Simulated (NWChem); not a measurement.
**Correlation energy of cyclopentadiene (C5H6)**

```xyz
11

C     -0.7350     0.0000    -0.9933
C     -1.1810     0.0000     0.2840
C      0.0000     0.0000     1.2165
C      1.1810     0.0000     0.2840
C      0.7350     0.0000    -0.9933
H     -1.3547     0.0000    -1.8923
H     -2.2214     0.0000     0.6124
H      0.0000    -0.8818     1.8865
H      0.0000     0.8818     1.8865
H      2.2214     0.0000     0.6124
H      1.3547     0.0000    -1.8923
```
Charge 0, spin multiplicity 1.

Everything below was run with NWChem. The geometry was optimised at B3LYP/def2-SVP, a minimum by its harmonic frequencies. It is one conformer; others weren't searched.

Basis set: cc-pVDZ. Each correlation energy counts from its own Hartree-Fock reference.

The correlated methods keep 5 core orbitals frozen. Coupled-cluster values serve here as a point of comparison, not as the truth.

### Question
Order these methods by the correlation energy they give, lowest first: CCSD, MP2, CR-CCSD(T), SCS-MP2.

### Answer
CR-CCSD(T) (-729.3 mHa), CCSD (-709.4 mHa), MP2 (-665.4 mHa), SCS-MP2 (-654.1 mHa)
